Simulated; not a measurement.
# Ir5Rh: from a guess to a relaxed structure, part 2 of 4

The task: take a trial cell of Ir5Rh to zero force and stress.

DFT PBE, scalar-relativistic, plane waves, PAW. The steps go on from the part before.

**3. Rough relaxation on the coarse mesh**

Input file input.yaml:

```yaml
crystal:
  lattice:
    - [2.71218765, 0.0, 0.0]
    - [0.0, 2.71218765, 0.0]
    - [0.0, 0.0, 11.5068377]
  atoms:
    - { symbol: Ir, position: [0.0, 0.0, 0.66666667] }
    - { symbol: Ir, position: [0.0, 0.0, 0.33333333] }
    - { symbol: Ir, position: [0.5, 0.5, 0.16666667] }
    - { symbol: Ir, position: [0.0, 0.0, 0.0] }
    - { symbol: Ir, position: [0.5, 0.5, 0.83333333] }
    - { symbol: Rh, position: [0.5, 0.5, 0.5] }
basis:
  ecutwfc: 420
kpoints:
  mp_grid: { grid: [6, 6, 2] }
hamiltonian:
  xc: pbe
scf:
  occupations: { method: gaussian, width: 0.1 }
  lower_state_search: "off"
output:
  forces: true
  stress: true
  eigenvalues: true
relax:
  adjacent_minimum: "off"
  f_tol: 0.04
  max_steps: 70
  cell: { stress_tol: 0.4 }
```

Started as:

```console
> dft run input.yaml --threads 1 --pin off --max-ram 2560MiB --backend cpu --events-out ev --progress --plain --runs-dir out
```

Output:

```text
Warning: RAYON_NUM_THREADS=1 ignored (pool sized by the plan → 1); use --threads N
Engine: dft, x86_64-unknown-linux-gnu
Pseudopotentials: kind: paw
Pseudopotential: Ir, paw, valence charge 17, recommended cutoff 420 eV (normal), Ir.paw
Pseudopotential: Rh, paw, valence charge 17, recommended cutoff 420 eV (normal), Rh.paw
Functional definition: PBE
  parameter kappa = 0.804
  parameter beta = 0.06672455060314922
  exchange = pbe_x(kappa = kappa, mu = beta*pi^2/3)
  correlation = pbe_c(beta = beta)
Crystal: 6 atoms, lattice volume = 84.644 Å³
Basis set: ecut = 420 eV, 1683 PW (Γ), exchange–correlation on 40×40×160 points (8 copies of the dense FFT grid, shifted against one another)
Bands: 62, of which v1, the nominal top of the filled ones, is band 51 counted from 1 (50 counted from 0)
Symmetry: 16 space group operations
Space group: P4/mmm (ITA 123), of the structure as read, at distance tolerance 4.4e-5 Å
k-points: 20 of 72
Non-local potential: Ir, projectors of the file, l = 0: 3, l = 1: 2, l = 2: 2, l = 3: 1
Non-local potential: Rh, projectors of the file, l = 0: 3, l = 1: 2, l = 2: 2, l = 3: 1
PAW form: soft (Blöchl's): semilocal exchange-correlation on the pseudo side does not see the compensation charge
PAW one-centre angular grid: Ir, 590 points (default); XC on 64 Gauss nodes
PAW one-centre angular grid: Rh, 590 points (default); XC on 64 Gauss nodes
Initial density: superposition of atomic densities (neutral atoms: chi_scale 0, normalization atom), corrected by the library's trained network
Initial wavefunctions: pseudopotential atomic-orbital guess
Functional: x = pbe(κ = 0.804, μ = 0.2195149727645171), c = pbe(β = 0.06672455060314922)
SCF iter   1: F=—  HF=-66079.446574 eV  |F-HF|=—  |Δ(HF+E_count)|=         —  Δρ=9.48e-3  dr2=3.26e-2  ethr=1.77e-3  ⟨swp⟩=5.5  Hψ=3959  notcnv=0  defer=7
preconditioner: auto → Kerker (q_TF=auto, 2.814 Å⁻¹)  [metal: Δε(μ)=0.047 eV  Ē_g=7.345 eV  σ=0.100 eV  W_gap=0.26  n_scr=30 (ndim 8)  ℏωp=29.7 eV  f_vac=0.000  D(μ)=1.94/eV (n_scr^D=6)]
SCF iter   2: F=—  HF=-66079.449086 eV  |F-HF|=—  |Δ(HF+E_count)|=   2.51e-3  Δρ=5.15e-3  dr2=1.14e-2  ethr=3.20e-5  ⟨swp⟩=1.9  Hψ=1702  notcnv=0  defer=10
SCF iter   3: F=—  HF=-66079.448788 eV  |F-HF|=—  |Δ(HF+E_count)|=   2.98e-4  Δρ=5.05e-4  dr2=4.57e-4  ethr=1.11e-5  ⟨swp⟩=2.2  Hψ=1586  notcnv=0  defer=10
SCF iter   4: F=—  HF=-66079.448762 eV  |F-HF|=—  |Δ(HF+E_count)|=   2.56e-5  Δρ=1.15e-4  dr2=2.77e-5  ethr=4.48e-7  ⟨swp⟩=1.3  Hψ=1292  notcnv=0  defer=10
SCF iter   5: F=—  HF=-66079.448774 eV  |F-HF|=—  |Δ(HF+E_count)|=   1.22e-5  Δρ=4.14e-5  dr2=7.93e-6  ethr=2.72e-8  ⟨swp⟩=2.0  Hψ=1572  notcnv=0  defer=10
SCF iter   6: F=—  HF=-66079.448774 eV  |F-HF|=—  |Δ(HF+E_count)|=   4.83e-7  Δρ=1.33e-5  dr2=2.46e-7  ethr=7.77e-9  ⟨swp⟩=1.9  Hψ=1249  notcnv=0  defer=10
SCF iter   7: F=-66079.448774 eV  HF=-66079.448774 eV  |F-HF|=3.15e-8  |Δ(HF+E_count)|=   1.15e-9  Δρ=2.70e-6  dr2=3.47e-8  ethr=9.80e-11  ⟨swp⟩=8.3  Hψ=4379  notcnv=0
SCF 1 converged in 7 iterations: F = -66079.448774 eV  dr2 = 3.47e-8
relax step   1: F+E_penalty+E_count = -66079.44877389 eV  Δ(F+E_penalty+E_count) = +0.000e0 eV  max|allowed force component| = 3.328e-1 eV/Å  Δτ_max = 0.0000 Å  P = +7.412 GPa  Ω = 84.644 Å³  (7 SCF iters, dr2 threshold 1.00e-7 eV, accepted)
Crystal: 6 atoms, lattice volume = 89.665 Å³
Basis set: ecut = 420 eV, 1795 PW (Γ), exchange–correlation on 40×40×160 points (8 copies of the dense FFT grid, shifted against one another)
Initial density: handed on by an earlier stage of this run
Initial wavefunctions: those handed on with the density
iter 1 solved again at ethr=4.21e-4 eV; its pass at ethr=3.10e-3 eV (dr2=4.29e-1 eV) is discarded
SCF iter   1: F=—  HF=-66079.363062 eV  |F-HF|=—  |Δ(HF+E_count)|=         —  Δρ=1.11e-2  dr2=4.31e-1  ethr=4.21e-4  ⟨swp⟩=1.0  Hψ=5099  notcnv=0
preconditioner: auto → Kerker (q_TF=auto, 2.788 Å⁻¹)  [metal: Δε(μ)=0.032 eV  Ē_g=6.806 eV  σ=0.100 eV  W_gap=0.18  n_scr=38 (ndim 8)  ℏωp=28.8 eV  f_vac=0.000  D(μ)=2.57/eV (n_scr^D=12)]
SCF iter   2: F=—  HF=-66079.350796 eV  |F-HF|=—  |Δ(HF+E_count)|=   1.23e-2  Δρ=5.20e-3  dr2=1.25e-1  ethr=4.21e-4  ⟨swp⟩=1.0  Hψ=1240  notcnv=0
SCF iter   3: F=—  HF=-66079.346678 eV  |F-HF|=—  |Δ(HF+E_count)|=   4.12e-3  Δρ=8.09e-4  dr2=6.27e-3  ethr=1.22e-4  ⟨swp⟩=1.0  Hψ=1240  notcnv=0
SCF iter   4: F=—  HF=-66079.346424 eV  |F-HF|=—  |Δ(HF+E_count)|=   2.54e-4  Δρ=2.04e-4  dr2=5.57e-4  ethr=6.15e-6  ⟨swp⟩=1.1  Hψ=1241  notcnv=0
SCF iter   5: F=—  HF=-66079.346404 eV  |F-HF|=—  |Δ(HF+E_count)|=   1.99e-5  Δρ=6.47e-5  dr2=2.36e-5  ethr=5.46e-7  ⟨swp⟩=1.1  Hψ=1242  notcnv=0
SCF iter   6: F=—  HF=-66079.346404 eV  |F-HF|=—  |Δ(HF+E_count)|=   5.46e-7  Δρ=2.39e-5  dr2=8.65e-7  ethr=2.32e-8  ⟨swp⟩=1.6  Hψ=1261  notcnv=0
SCF iter   7: F=-66079.346404 eV  HF=-66079.346404 eV  |F-HF|=2.19e-8  |Δ(HF+E_count)|=   1.59e-8  Δρ=4.36e-6  dr2=3.25e-8  ethr=5.88e-10  ⟨swp⟩=4.6  Hψ=3348  notcnv=0
SCF 2 converged in 7 iterations: F = -66079.346404 eV  dr2 = 3.25e-8
relax step   2: F+E_penalty+E_count = -66079.34640360 eV  Δ(F+E_penalty+E_count) = +1.024e-1 eV  max|allowed force component| = 3.231e-1 eV/Å  Δτ_max = 0.0344 Å  P = -10.912 GPa  Ω = 89.665 Å³  energy of the carried Pulay correction = -2.805e-3 eV  (7 SCF iters, dr2 threshold 6.00e-7 eV, rejected (line search))
Crystal: 6 atoms, lattice volume = 86.672 Å³
Basis set: ecut = 420 eV, 1723 PW (Γ), exchange–correlation on 40×40×160 points (8 copies of the dense FFT grid, shifted against one another)
iter 1 solved again at ethr=1.36e-4 eV; its pass at ethr=3.10e-3 eV (dr2=1.39e-1 eV) is discarded
SCF iter   1: F=—  HF=-66079.510210 eV  |F-HF|=—  |Δ(HF+E_count)|=         —  Δρ=6.25e-3  dr2=1.39e-1  ethr=1.36e-4  ⟨swp⟩=1.1  Hψ=5692  notcnv=0
preconditioner: auto → Kerker (q_TF=auto, 2.803 Å⁻¹)  [metal: Δε(μ)=0.089 eV  Ē_g=7.127 eV  σ=0.100 eV  W_gap=0.45  n_scr=30 (ndim 8)  ℏωp=29.3 eV  f_vac=0.000  D(μ)=2.11/eV (n_scr^D=6)]
SCF iter   2: F=—  HF=-66079.506576 eV  |F-HF|=—  |Δ(HF+E_count)|=   3.63e-3  Δρ=2.98e-3  dr2=4.26e-2  ethr=1.36e-4  ⟨swp⟩=1.0  Hψ=1240  notcnv=0
SCF iter   3: F=—  HF=-66079.505253 eV  |F-HF|=—  |Δ(HF+E_count)|=   1.32e-3  Δρ=4.48e-4  dr2=2.31e-3  ethr=4.18e-5  ⟨swp⟩=1.0  Hψ=1240  notcnv=0
SCF iter   4: F=—  HF=-66079.505164 eV  |F-HF|=—  |Δ(HF+E_count)|=   8.84e-5  Δρ=1.20e-4  dr2=1.65e-4  ethr=2.26e-6  ⟨swp⟩=1.0  Hψ=1240  notcnv=0
SCF iter   5: F=—  HF=-66079.505160 eV  |F-HF|=—  |Δ(HF+E_count)|=   4.81e-6  Δρ=3.91e-5  dr2=9.27e-6  ethr=1.62e-7  ⟨swp⟩=1.1  Hψ=1241  notcnv=0
SCF iter   6: F=—  HF=-66079.505195 eV  |F-HF|=—  |Δ(HF+E_count)|=   3.53e-5  Δρ=1.29e-5  dr2=2.20e-7  ethr=9.09e-9  ⟨swp⟩=1.4  Hψ=1257  notcnv=0
SCF iter   7: F=—  HF=-66079.505189 eV  |F-HF|=—  |Δ(HF+E_count)|=   5.65e-6  Δρ=2.94e-6  dr2=1.08e-8  ethr=2.15e-10  ⟨swp⟩=1.8  Hψ=1291  notcnv=0
SCF iter   8: F=-66079.505189 eV  HF=-66079.505189 eV  |F-HF|=9.90e-10  |Δ(HF+E_count)|=  1.75e-10  Δρ=8.34e-7  dr2=1.30e-9  ethr=3.76e-12  ⟨swp⟩=4.2  Hψ=3760  notcnv=0
SCF 3 converged in 8 iterations: F = -66079.505189 eV  dr2 = 1.30e-9
relax step   3: F+E_penalty+E_count = -66079.50518926 eV  Δ(F+E_penalty+E_count) = -5.642e-2 eV  max|allowed force component| = 1.145e-2 eV/Å  Δτ_max = 0.0137 Å  P = -0.831 GPa  Ω = 86.672 Å³  energy of the carried Pulay correction = -1.152e-3 eV  (8 SCF iters, accepted)
Crystal: 6 atoms, lattice volume = 86.471 Å³
iter 1 solved again at ethr=5.72e-7 eV; its pass at ethr=3.10e-3 eV (dr2=5.83e-4 eV) is discarded
SCF iter   1: F=—  HF=-66079.505971 eV  |F-HF|=—  |Δ(HF+E_count)|=         —  Δρ=3.91e-4  dr2=5.83e-4  ethr=5.72e-7  ⟨swp⟩=2.6  Hψ=4608  notcnv=0
preconditioner: auto → Kerker (q_TF=auto, 2.804 Å⁻¹)  [metal: Δε(μ)=0.092 eV  Ē_g=7.147 eV  σ=0.100 eV  W_gap=0.45  n_scr=30 (ndim 8)  ℏωp=29.3 eV  f_vac=0.000  D(μ)=2.10/eV (n_scr^D=6)]
SCF iter   2: F=—  HF=-66079.505979 eV  |F-HF|=—  |Δ(HF+E_count)|=   7.79e-6  Δρ=1.78e-4  dr2=1.66e-4  ethr=5.71e-7  ⟨swp⟩=1.0  Hψ=1240  notcnv=0
SCF iter   3: F=—  HF=-66079.505974 eV  |F-HF|=—  |Δ(HF+E_count)|=   4.96e-6  Δρ=3.03e-5  dr2=9.58e-6  ethr=1.63e-7  ⟨swp⟩=1.0  Hψ=1240  notcnv=0
iter 4 did not close the SCF: its close was put off for the readings that it lacked (scf_convergence_deferred on its scf_iter line)
SCF iter   4: F=-66079.505973 eV  HF=-66079.505973 eV  |F-HF|=3.56e-7  |Δ(HF+E_count)|=   3.57e-7  Δρ=8.04e-6  dr2=3.83e-7  ethr=9.39e-9  ⟨swp⟩=1.0  Hψ=1240  notcnv=0
iter 5 did not close the SCF: its close was put off for the readings that it lacked (scf_convergence_deferred on its scf_iter line)
SCF iter   5: F=-66079.505973 eV  HF=-66079.505973 eV  |F-HF|=8.68e-8  |Δ(HF+E_count)|=   3.28e-8  Δρ=3.71e-6  dr2=8.99e-8  ethr=3.75e-10  ⟨swp⟩=1.6  Hψ=1338  notcnv=0
SCF iter   6: F=-66079.505973 eV  HF=-66079.505973 eV  |F-HF|=1.40e-9  |Δ(HF+E_count)|=   3.99e-9  Δρ=1.28e-6  dr2=1.86e-9  ethr=8.81e-11  ⟨swp⟩=2.0  Hψ=3459  notcnv=0
SCF 4 converged in 6 iterations: F = -66079.505973 eV  dr2 = 1.86e-9
relax step   4: F+E_penalty+E_count = -66079.50597332 eV  Δ(F+E_penalty+E_count) = -7.841e-4 eV  max|allowed force component| = 1.258e-2 eV/Å  Δτ_max = 0.0009 Å  P = -0.073 GPa  Ω = 86.471 Å³  energy of the carried Pulay correction = -1.039e-3 eV  (6 SCF iters, dr2 threshold 6.00e-7 eV, accepted)
Initial wavefunctions: pseudopotential atomic-orbital guess (no wavefunctions were taken with the density)
iter 1 solved again at ethr=4.64e-8 eV; its pass at ethr=3.10e-3 eV (dr2=4.73e-5 eV) is discarded
SCF iter   1: F=—  HF=-66079.506859 eV  |F-HF|=—  |Δ(HF+E_count)|=         —  Δρ=9.79e-5  dr2=7.87e-7  ethr=4.64e-8  ⟨swp⟩=3.3  Hψ=6898  notcnv=0
SCF iter   2: F=—  HF=-66079.506888 eV  |F-HF|=—  |Δ(HF+E_count)|=   2.89e-5  Δρ=5.05e-5  dr2=2.02e-7  ethr=7.71e-10  ⟨swp⟩=2.5  Hψ=2042  notcnv=0
iter 3 did not close the SCF: its close was put off for the readings that it lacked (scf_convergence_deferred on its scf_iter line)
SCF iter   3: F=-66079.506890 eV  HF=-66079.506890 eV  |F-HF|=1.18e-9  |Δ(HF+E_count)|=   1.92e-6  Δρ=2.14e-6  dr2=8.99e-10  ethr=1.98e-10  ⟨swp⟩=3.0  Hψ=2250  notcnv=0
iter 4 did not close the SCF: its close was put off for the readings that it lacked (scf_convergence_deferred on its scf_iter line)
SCF iter   4: F=-66079.506890 eV  HF=-66079.506890 eV  |F-HF|=0.00e0  |Δ(HF+E_count)|=   1.41e-9  Δρ=3.07e-7  dr2=3.97e-11  ethr=1.00e-12  ⟨swp⟩=2.6  Hψ=2238  notcnv=0
iter 5 did not close the SCF: its close was put off for the readings that it lacked (scf_convergence_deferred on its scf_iter line)
SCF iter   5: F=-66079.506890 eV  HF=-66079.506890 eV  |F-HF|=1.46e-11  |Δ(HF+E_count)|=  1.46e-11  Δρ=6.26e-8  dr2=9.93e-12  ethr=1.00e-12  ⟨swp⟩=1.0  Hψ=1240  notcnv=0
iter 6 did not close the SCF: its close was put off for the readings that it lacked (scf_convergence_deferred on its scf_iter line)
SCF iter   6: F=-66079.506890 eV  HF=-66079.506890 eV  |F-HF|=0.00e0  |Δ(HF+E_count)|=  1.46e-11  Δρ=1.53e-8  dr2=8.36e-13  ethr=1.00e-12  ⟨swp⟩=1.0  Hψ=1240  notcnv=0
SCF iter   7: F=-66079.506890 eV  HF=-66079.506890 eV  |F-HF|=1.46e-11  |Δ(HF+E_count)|=    0.00e0  Δρ=5.34e-9  dr2=1.34e-13  ethr=1.00e-12  ⟨swp⟩=1.1  Hψ=2579  notcnv=0
SCF 5 converged in 7 iterations: F = -66079.506890 eV  dr2 = 1.34e-13
relax step   5: F+E_penalty+E_count = -66079.50688969 eV  Δ(F+E_penalty+E_count) = -9.164e-4 eV  max|allowed force component| = 1.257e-2 eV/Å  Δτ_max = 0.0000 Å  P = -0.090 GPa  Ω = 86.471 Å³  stress off target by 1.12e-1 GPa  SCF on the basis re-selected at this cell (its energy is not comparable with the rows above)  (7 SCF iters)
basis re-selected at this cell: Δ(F+E_penalty+E_count) = -9.164e-4 eV, ΔP = -0.018 GPa vs the last step (what re-selecting the basis moved, of the pressure what is left beyond the Pulay correction that the steps carried, after the strain that the cell walked since its last selection, with what the two solves' SCF thresholds leave and, on support functions, any second-order correction that the steps lacked; it is no measure of the basis error at this ecutwfc). This SCF's stress stands 1.12e-1 GPa from its target on what of the cell is left free (relax.cell.stress_tol is 4.00e-1 GPa) and its largest allowed force component is 1.26e-2 eV/Å (relax.f_tol is 4.00e-2 eV/Å): within both
SCF converged after 7 iterations
Free energy (F): -66079.506890 eV
Harris-Foulkes:  -66079.506890 eV  (|F-HF|=1.46e-11)
Internal energy: -66079.496392 eV  (E = F + TS)
E sigma→0 (E₀):  -66079.501641 eV
Entropy (-TS):   -0.010498 eV (-1.750 meV/atom)
Fermi energy:    24.372316 eV
--- Per-component energies (eV) ---
  E_band       = -562.144274
  E_kinetic    = 3684.048669
  E_local      = -7043.401442  (includes V_loc(G=0)·N_el)
  E_nonlocal   = 716.679476
  E_hartree    = 2643.957663
  E_xc         = -1560.916797
  E_vxc        = -1777.976490  (∫ρ·V_xc dr)
  E_paw        = -49703.198605  (= ΣΔE_a)
  E_vpaw       = -1429.410949  (= ΣTr[D̂ρ^β])
  E_aug_tail   = 0.001143  (compensation charges beyond the density's cutoff)
  E_ewald      = -14816.666499
  E_smearing   = -0.010498  (= −TS)
  E_closure    = -0.000000  (closes the sum)
  Σ components = -66079.506890   (vs F -66079.506890, Δ=0.00e0)
--- Forces (eV/Å), atoms counted from 1 ---
  atom   1  Ir    -0.00000000     0.00000000     0.01256782
  atom   2  Ir    -0.00000000     0.00000000    -0.01256782
  atom   3  Ir     0.00000000     0.00000000     0.01033892
  atom   4  Ir     0.00000000     0.00000000     0.00000000
  atom   5  Ir     0.00000000     0.00000000    -0.01033892
  atom   6  Rh    -0.00000000    -0.00000000    -0.00000000
  max |Σ_I F_I| component: 1.73e-18 eV/Å
--- Stress (GPa, compression-positive) ---
       -0.112114      -0.000000       0.000000
       -0.000000      -0.112114       0.000000
        0.000000       0.000000      -0.046828
  P = ⅓ Tr σ = -0.0904 GPa (-0.904 kbar)
--- Band table (eV; the first three rows and the last of 20) ---
  k-point 0: bands = ["-68.3194", "-68.3135", "-68.1851", "-68.1433", "-68.1430", "-54.4216", "-25.4629", "-25.3394", "-25.0792", "-25.0549", "-25.0549", "-25.0118", "-25.0118", "-24.9290", "-24.8459", "-24.8459", "-24.8416", "-24.7927", "-24.7927", "-24.7724", "-24.7724", "-22.3382", "-22.1107", "-22.1107", "13.9196", "15.2311", "16.0133", "16.9643", "17.3246", "17.5514", "18.1150", "18.2149", "18.5704", "19.9080", "20.0959", "20.8201", "20.8201", "21.0930", "21.6162", "21.6162", "21.8042", "21.8042", "22.3180", "22.3717", "22.7480", "22.9141", "23.2958", "23.4884", "23.7191", "23.7428", "23.8940", "23.8940", "24.1350", "24.1350", "24.6460", "24.8653", "25.3284", "25.8702", "25.8702", "26.6472", "35.3185", "36.0296"]
  k-point 1: bands = ["-68.3194", "-68.3135", "-68.1851", "-68.1434", "-68.1430", "-54.4216", "-25.4618", "-25.3425", "-25.0714", "-25.0547", "-25.0547", "-25.0121", "-25.0121", "-24.9397", "-24.8448", "-24.8448", "-24.8367", "-24.7950", "-24.7950", "-24.7710", "-24.7710", "-22.3382", "-22.1107", "-22.1107", "14.0666", "14.7354", "16.7584", "16.9882", "17.0464", "17.6120", "17.9111", "18.1097", "19.0071", "19.2760", "20.5995", "20.9274", "20.9511", "20.9511", "21.1541", "21.1541", "21.7938", "21.8348", "22.6688", "22.6688", "22.7882", "22.7882", "23.1400", "23.1704", "23.4061", "23.4153", "24.0891", "24.3449", "25.0622", "25.1100", "25.1756", "25.1756", "25.2321", "25.2550", "25.3839", "25.3839", "36.8165", "36.8165"]
  k-point 2: bands = ["-68.3125", "-68.3080", "-68.1816", "-68.1392", "-68.1391", "-54.4143", "-25.4269", "-25.3515", "-25.2039", "-25.1429", "-25.0328", "-24.9970", "-24.9939", "-24.9801", "-24.9177", "-24.8793", "-24.8431", "-24.8388", "-24.8216", "-24.7917", "-24.7774", "-22.3309", "-22.1890", "-22.1047", "14.6781", "15.8052", "16.5252", "17.4514", "17.7341", "18.1333", "18.5254", "18.7070", "19.1295", "20.0690", "20.2263", "20.4728", "21.1011", "21.2023", "21.2822", "21.3539", "21.4185", "21.5140", "21.5373", "21.5566", "22.8655", "22.8706", "22.9704", "22.9966", "23.0799", "23.1453", "23.5388", "23.8358", "23.8562", "24.4498", "25.2852", "25.3540", "25.5432", "25.8053", "26.0572", "30.0827", "32.6455", "35.7459"]
  k-point 19: bands = ["-68.2727", "-68.2726", "-68.1528", "-68.1084", "-68.1084", "-54.3635", "-25.4489", "-25.4489", "-25.3789", "-25.3789", "-25.1775", "-25.1775", "-25.1539", "-25.1505", "-25.1007", "-25.1007", "-25.0473", "-25.0473", "-25.0344", "-24.9672", "-24.9639", "-22.3904", "-22.3904", "-22.2930", "17.1309", "17.2071", "17.5190", "17.5872", "17.6980", "17.6980", "18.0657", "18.0657", "18.6235", "19.0131", "19.9382", "19.9382", "20.0668", "20.0668", "22.8680", "22.9393", "23.6572", "23.6572", "23.8740", "23.8740", "24.5739", "24.8463", "24.8643", "24.9120", "25.1316", "25.8718", "25.8745", "25.9772", "26.0319", "26.0345", "28.4795", "28.4795", "28.9232", "28.9232", "32.5380", "32.6295", "33.3282", "33.3282"]
--- Relaxed structure (4 steps of the walk, 3 accepted, 1 SCFs on fresh bases) ---
  F+E_penalty+E_count = -66079.50688969 eV   max|allowed force component| = 1.257e-2 eV/Å   (the final SCF, on the basis selected at the relaxed cell)
  cell:  # Å, volume = 86.4709 Å³
    - [2.7429323867082513, 4.461281925726257e-34, 0.0]
    - [4.461281925726257e-34, 2.7429323867082513, 0.0]
    - [0.0, 0.0, 11.493166571330507]
  atoms:
    - { symbol: Ir, position: [-7.933171068547247e-35, -2.964537265562892e-36, 0.6672267247064682] }
    - { symbol: Ir, position: [-3.0512196417489415e-35, -2.964537265562892e-36, 0.33277327529353196] }
    - { symbol: Ir, position: [0.49999999999999994, 0.49999999999999994, 0.16788382659540016] }
    - { symbol: Ir, position: [1.5159013947416334e-34, 1.478801337734004e-35, 7.85186889708705e-22] }
    - { symbol: Ir, position: [0.49999999999999994, 0.49999999999999994, 0.8321161734045998] }
    - { symbol: Rh, position: [0.49999999999999994, 0.49999999999999994, 0.5] }
```

It took 16 s on 1 thread of Intel Xeon 6975P-C (Granite Rapids), shared host; peak memory 0.44 GiB.

The steps of the relaxation:

```csv
step,energy from step 1 (eV/cell),largest force component (eV/Å),pressure (GPa),volume (Å³)
1,0.0000,0.3328,7.41,84.64
2,0.1024,0.3231,-10.91,89.67
3,-0.0564,0.0114,-0.83,86.67
4,-0.0572,0.0126,-0.07,86.47
5,-0.0581,0.0126,-0.09,86.47
```

Step 1 is the start. Step 5 repeats the geometry before it on a plane-wave basis chosen anew for that cell, so its energy need not be comparable with the rows above. Step 2 was tried and not accepted.

|  | before | after | change |
| --- | --- | --- | --- |
| a (Å) | 2.712 | 2.743 | +1.1 % |
| b (Å) | 2.712 | 2.743 | +1.1 % |
| c (Å) | 11.507 | 11.493 | -0.1 % |
| volume (Å³/atom) | 14.11 | 14.41 | +2.2 % |
| shortest distance (Å) | 2.712 | 2.712 | 0.0 % |
| space group (0.01 Å) | P4/mmm | P4/mmm | same |

Forces and stress were held to the start's 16 operations: a distortion of lower symmetry was not tested.

**4. Spin check on a coarse mesh**

Input file input.yaml:

```yaml
crystal:
  lattice:
    - [2.7429323867, 0.0, 0.0]
    - [0.0, 2.7429323867, 0.0]
    - [0.0, 0.0, 11.4931665713]
  atoms:
    - { symbol: Ir, position: [0.0, 0.0, 0.6672267247], spin: 1.0 }
    - { symbol: Ir, position: [0.0, 0.0, 0.3327732753], spin: 1.0 }
    - { symbol: Ir, position: [0.5, 0.5, 0.1678838266], spin: 1.0 }
    - { symbol: Ir, position: [0.0, 0.0, 0.0], spin: 1.0 }
    - { symbol: Ir, position: [0.5, 0.5, 0.8321161734], spin: 1.0 }
    - { symbol: Rh, position: [0.5, 0.5, 0.5], spin: 1.0 }
basis:
  ecutwfc: 420
kpoints:
  mp_grid: { grid: [6, 6, 2] }
hamiltonian:
  xc: pbe
scf:
  occupations: { method: gaussian, width: 0.1 }
  lower_state_search: "off"
output:
  forces: true
  stress: true
  eigenvalues: true
  populations: true
magnetization:
  spin_polarized: true
```

Started as:

```console
> dft run input.yaml --threads 1 --pin off --max-ram 2560MiB --backend cpu --events-out ev --progress --plain --runs-dir out
```

Output, shortened:

```text
[...]
SCF converged after 17 iterations
Magnetization: -0.0000 μB (51.0000 up, 51.0000 down)
Absolute magnetization: 0.0000 μB (∫|ρ↑−ρ↓|, with the PAW one-centre terms)
Spin contamination: 0.0000 ħ² per cell (⟨S²⟩ above its minimum at these occupations)
[...]
        0.000000       0.000000      -0.046824
  P = ⅓ Tr σ = -0.0904 GPa (-0.904 kbar)
--- Band table (eV; the first three rows and the last of 40) ---
[...]
--- Löwdin populations: 6 sites ---
  site symbol       q [e]    m [muB]
     0     Ir     16.7672    -0.0000
     1     Ir     16.7672    -0.0000
     2     Ir     16.7808     0.0000
     3     Ir     16.8122    -0.0000
     4     Ir     16.7808     0.0000
     5     Rh     16.9825     0.0000
  spilling = 0.010875 (of n_electrons = 102.000000)
```

It took 10 s on 1 thread of Intel Xeon 6975P-C (Granite Rapids), shared host; peak memory 0.5 GiB.

By site:

```
atom  Löwdin electrons
 Ir1             16.77
 Ir2             16.77
 Ir3             16.78
 Ir4             16.81
 Ir5             16.78
 Rh6             16.98
```

The Löwdin counts miss 1.11 of the 102 electrons, which the atomic orbitals do not span, so they are no charges.

The same cell is solved with trial moments on Ir and Rh. The largest site moment that stays is 0.00 μB and the cell's total 0.00 μB. The workflow keeps spin only above 0.25 μB on a site, so the next run goes without spin.

(Continued in part 3 of 4.)
